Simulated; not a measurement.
# AgBr: levels of theory, part 2 of 2

The task, for AgBr: compare levels of theory; the runs are relaxing the atoms and harmonic vibrations.

DFT PBE, Gaussian basis def2-SVP, and further levels as typed in the inputs. Earlier steps stand in the parts before.

### 14 Relaxing the atoms: wB97X-V, Gaussian basis def2-TZVPP

The input, input.yaml:

```yaml
relax:
  f_tol: 0.001
  max_steps: 200
crystal:
  periodic: [false, false, false]
  atoms:
    - { symbol: Ag, position_ang: [0.0, 0.0, 0.0] }
    - { symbol: Br, position_ang: [0.0, 0.0, 2.39] }
basis:
  gaussian: { orbitals: def2-TZVPP }
hamiltonian:
  xc: { name: wB97X-V }
```

Started as:

```bash
> dft run input.yaml --threads 8 --pin off --max-ram 12288MiB --backend cpu --events-out ev --progress --plain --runs-dir out
```

The log of the run (excerpt; [...] marks lines left out):

```text
Warning: RAYON_NUM_THREADS=8 ignored (pool sized by the plan → 8); use --threads N
[...]
Functional definition: wB97X-V
[...]
      + integral(e_c_pw_opposite_spin*poly(b97_u_opposite, cos0, cos1)) + vv10(b, c)
775 factors; their error is unknown
129 factors; integrals over basis functions are off by at most 4.9e-5 eV
[...]
reference -74040.05712900 eV, -2720.9219133373 hartree; 27, 27 occupied and 77, 77 virtual orbitals, 775 factors
Total energy: -74040.05712900 eV, -2720.9219133373 hartree
Atom 0 at    -0.000000    -0.000000    -0.010426 Å, force    -0.000000     0.000000    -0.000131 eV/Å
Atom 1 at     0.000000     0.000000     2.400426 Å, force    -0.000000    -0.000000     0.000131 eV/Å
Dipole moment:     0.000000     0.000000    -1.237141 e Å
```

Run time: 7 s. Hardware: 8 threads of Arm Neoverse V1, shared host; peak memory 0.26 GiB.

The steps of the relaxation:

| step | energy from step 1 (eV) | largest force component (eV/Å) |
| --- | --- | --- |
| 1 | 0.0000 | 0.2218 |
| 2 | -0.0023 | 0.0245 |
| 3 | -0.0023 | 0.0001 |

Step 1 is the start.

Before: Bond lengths: Ag1–Br2 2.390 Å.

After: Bond lengths: Ag1–Br2 2.411 Å.

### 15 Harmonic vibrations

It takes the final geometry of step 14.

The input, input.yaml:

```yaml
crystal:
  periodic: [false, false, false]
  atoms:
    - { symbol: Ag, position_ang: [0.0, 0.0, -0.01042634] }
    - { symbol: Br, position_ang: [0.0, 0.0, 2.40042634] }
basis:
  gaussian: { orbitals: def2-TZVPP }
hamiltonian:
  xc: { name: wB97X-V }
phonons: {}
```

Started as:

```bash
> dft run input.yaml --threads 8 --pin off --max-ram 12288MiB --backend cpu --events-out ev --progress --plain --runs-dir out
```

The log of the run (excerpt; [...] marks lines left out):

```text
Warning: RAYON_NUM_THREADS=8 ignored (pool sized by the plan → 8); use --threads N
[...]
[... 1 set-up line as earlier in the session ...]
[...]
      + integral(e_c_pw_opposite_spin*poly(b97_u_opposite, cos0, cos1)) + vv10(b, c)
775 factors; their error is unknown
129 factors; integrals over basis functions are off by at most 5.0e-5 eV
[...]
reference -74040.05709690 eV, -2720.9219121578 hartree; 27, 27 occupied and 77, 77 virtual orbitals, 775 factors
Total energy: -74040.05712900 eV, -2720.9219133373 hartree
Atom 0 at     0.000000     0.000000    -0.010426 Å, force    -0.000000     0.000000    -0.000131 eV/Å
Atom 1 at     0.000000     0.000000     2.400426 Å, force    -0.000000    -0.000000     0.000131 eV/Å
Dipole moment:    -0.000000     0.000000    -1.237141 e Å
Vibrations: 245.64 cm⁻¹, zero-point energy 0.015228 eV
```

Run time: 14 s. Hardware: 8 threads of Arm Neoverse V1, shared host; peak memory 0.26 GiB.

Harmonic frequencies from the force constants, with rigid motions projected out (i: imaginary):

```csv
mode,cm⁻¹
1,247
```

### 16 Relaxing the atoms: MP2 on Hartree-Fock, Gaussian basis def2-TZVPP

The input, input.yaml:

```yaml
relax:
  f_tol: 0.001
  max_steps: 200
crystal:
  periodic: [false, false, false]
  atoms:
    - { symbol: Ag, position_ang: [0.0, 0.0, 0.0] }
    - { symbol: Br, position_ang: [0.0, 0.0, 2.39] }
basis:
  gaussian: { orbitals: def2-TZVPP }
hamiltonian:
  xc: hf
correlation:
  method: mp2
```

Started as:

```bash
> dft run input.yaml --threads 8 --pin off --max-ram 12288MiB --backend cpu --events-out ev --progress --plain --runs-dir out
```

The log of the run (excerpt; [...] marks lines left out):

```text
Warning: RAYON_NUM_THREADS=8 ignored (pool sized by the plan → 8); use --threads N
[...]
[... 1 set-up line as earlier in the session ...]
[...]
779 factors; integrals over basis functions are off by at most 3.1e-4 eV
[...]
mean field -73976.55849246 eV, -2718.5883814855 hartree, gradient 7.3e-6 eV, S^2 0.000000; 0 other end points of the search recorded, 0 dependent functions left out
[...]
reference -73976.53369492 eV, -2718.5874701928 hartree; 18, 18 occupied and 77, 77 virtual orbitals, 779 factors
second order -25.45387938 eV of doubles, -0.00000000 eV of singles
[...]
Total energy: -74001.98757430 eV, -2719.5228830069 hartree
Atom 0 at     0.000000    -0.000000     0.009556 Å, force     0.000000     0.000000     0.000010 eV/Å
Atom 1 at    -0.000000     0.000000     2.380444 Å, force    -0.000000    -0.000000    -0.000010 eV/Å
Dipole moment:     0.000000     0.000000    -1.188124 e Å
Checks for a lower state left out: cluster_reference
```

It took 3.7 s on 8 threads of Arm Neoverse V1, shared host; peak memory 0.22 GiB.

Relaxation path:

```csv
step,E - E(step 1) (eV),largest force component (eV/Å)
1,0.0000,0.1999
2,-0.0019,0.0205
3,-0.0019,0.0000
```

Step 1 is the start.

Before: Bond lengths: Ag1–Br2 2.390 Å.

After: Bond lengths: Ag1–Br2 2.371 Å.

### 17 Harmonic vibrations

It takes the final geometry of step 16.

The input, input.yaml:

```yaml
crystal:
  periodic: [false, false, false]
  atoms:
    - { symbol: Ag, position_ang: [0.0, 0.0, 0.00955603] }
    - { symbol: Br, position_ang: [0.0, 0.0, 2.38044397] }
basis:
  gaussian: { orbitals: def2-TZVPP }
hamiltonian:
  xc: hf
correlation:
  method: mp2
phonons: {}
```

Started as:

```bash
> dft run input.yaml --threads 8 --pin off --max-ram 12288MiB --backend cpu --events-out ev --progress --plain --runs-dir out
```

The log of the run (excerpt; [...] marks lines left out):

```text
Warning: RAYON_NUM_THREADS=8 ignored (pool sized by the plan → 8); use --threads N
[...]
[... 1 set-up line as earlier in the session ...]
[...]
779 factors; integrals over basis functions are off by at most 3.0e-4 eV
[...]
mean field -73976.53369489 eV, -2718.5874701918 hartree, gradient 7.3e-6 eV, S^2 0.000000; 0 other end points of the search recorded, 0 dependent functions left out
[...]
second order -25.45744866 eV of doubles, -0.00000000 eV of singles
[...]
Total energy: -74001.98757424 eV, -2719.5228830044 hartree
Atom 0 at     0.000000     0.000000     0.009556 Å, force    -0.000000    -0.000000     0.000010 eV/Å
Atom 1 at     0.000000     0.000000     2.380444 Å, force     0.000000     0.000000    -0.000010 eV/Å
Dipole moment:     0.000000     0.000000    -1.188124 e Å
Vibrations: 254.07 cm⁻¹, zero-point energy 0.015750 eV
Checks for a lower state left out: cluster_reference
```

It took 11 s on 8 threads of Arm Neoverse V1, shared host; peak memory 0.22 GiB.

Harmonic frequencies from the force constants, with rigid motions projected out (i: imaginary):

```csv
mode,cm⁻¹
1,255
```

### 18 Results

The summary covers parts 1 to 2.

| step | level | energy above the lowest (eV) | charge | 2S+1 typed | ⟨S²⟩ | dipole (D) | bond (Å) | time |
| --- | --- | --- | --- | --- | --- | --- | --- | --- |
| 2 | PBE, Gaussian basis def2-SVP | 0.000 | 0 | 1 | 0.00 | 4.42 | 2.419 | 1.7 s |
| 3 | PBE, Gaussian basis def2-SVP | 0.000 | 0 | 1 | 0.00 | 4.42 | 2.419 | 2.7 s |
| 4 | Hartree-Fock, Gaussian basis def2-TZVPP | 0.000 | 0 | 1 | 0.00 | 7.39 | 2.504 | 2.4 s |
| 5 | Hartree-Fock, Gaussian basis def2-TZVPP | 0.000 | 0 | 1 | 0.00 | 7.39 | 2.504 | 5.2 s |
| 6 | PBE, Gaussian basis def2-TZVPP | 0.000 | 0 | 1 | 0.00 | 4.62 | 2.407 | 2.4 s |
| 7 | PBE, Gaussian basis def2-TZVPP | 0.000 | 0 | 1 | 0.00 | 4.62 | 2.407 | 4.1 s |
| 8 | r2SCAN, Gaussian basis def2-TZVPP | 0.000 | 0 | 1 | 0.00 | 5.08 | 2.394 | 3.5 s |
| 9 | r2SCAN, Gaussian basis def2-TZVPP | 0.000 | 0 | 1 | 0.00 | 5.08 | 2.394 | 7.3 s |
| 10 | B3LYP, Gaussian basis def2-TZVPP | 0.000 | 0 | 1 | 0.00 | 5.16 | 2.432 | 2.6 s |
| 11 | B3LYP, Gaussian basis def2-TZVPP | 0.000 | 0 | 1 | 0.00 | 5.16 | 2.432 | 6 s |
| 12 | PBE0, Gaussian basis def2-TZVPP | 0.000 | 0 | 1 | 0.00 | 5.40 | 2.407 | 2.5 s |
| 13 | PBE0, Gaussian basis def2-TZVPP | 0.000 | 0 | 1 | 0.00 | 5.40 | 2.407 | 6.1 s |
| 14 | wB97X-V, Gaussian basis def2-TZVPP | 0.000 | 0 | 1 | 0.00 | 5.94 | 2.411 | 7 s |
| 15 | wB97X-V, Gaussian basis def2-TZVPP | 0.000 | 0 | 1 | 0.00 | 5.94 | 2.411 | 14 s |
| 16 | MP2 on Hartree-Fock, Gaussian basis def2-TZVPP | 0.000 | 0 | 1 | 0.00 | 5.71 | 2.371 | 3.7 s |
| 17 | MP2 on Hartree-Fock, Gaussian basis def2-TZVPP | 0.000 | 0 | 1 | 0.00 | 5.71 | 2.371 | 11 s |

Energies compare only among runs of one formula, size, charge, level and basis; each such set counts from its lowest member.

```
                      quantity     value
 harmonic frequencies (step 3)  240 cm⁻¹
    zero-point energy (step 3)  0.015 eV
 harmonic frequencies (step 5)  221 cm⁻¹
    zero-point energy (step 5)  0.014 eV
 harmonic frequencies (step 7)  237 cm⁻¹
    zero-point energy (step 7)  0.015 eV
 harmonic frequencies (step 9)  245 cm⁻¹
    zero-point energy (step 9)  0.015 eV
harmonic frequencies (step 11)  233 cm⁻¹
   zero-point energy (step 11)  0.014 eV
harmonic frequencies (step 13)  242 cm⁻¹
   zero-point energy (step 13)  0.015 eV
harmonic frequencies (step 15)  247 cm⁻¹
   zero-point energy (step 15)  0.015 eV
harmonic frequencies (step 17)  255 cm⁻¹
   zero-point energy (step 17)  0.016 eV
```

In step 3 all modes are real: a minimum. In step 5 all modes are real: a minimum. In step 7 all modes are real: a minimum. In step 9 all modes are real: a minimum. In step 11 all modes are real: a minimum. In step 13 all modes are real: a minimum. In step 15 all modes are real: a minimum.
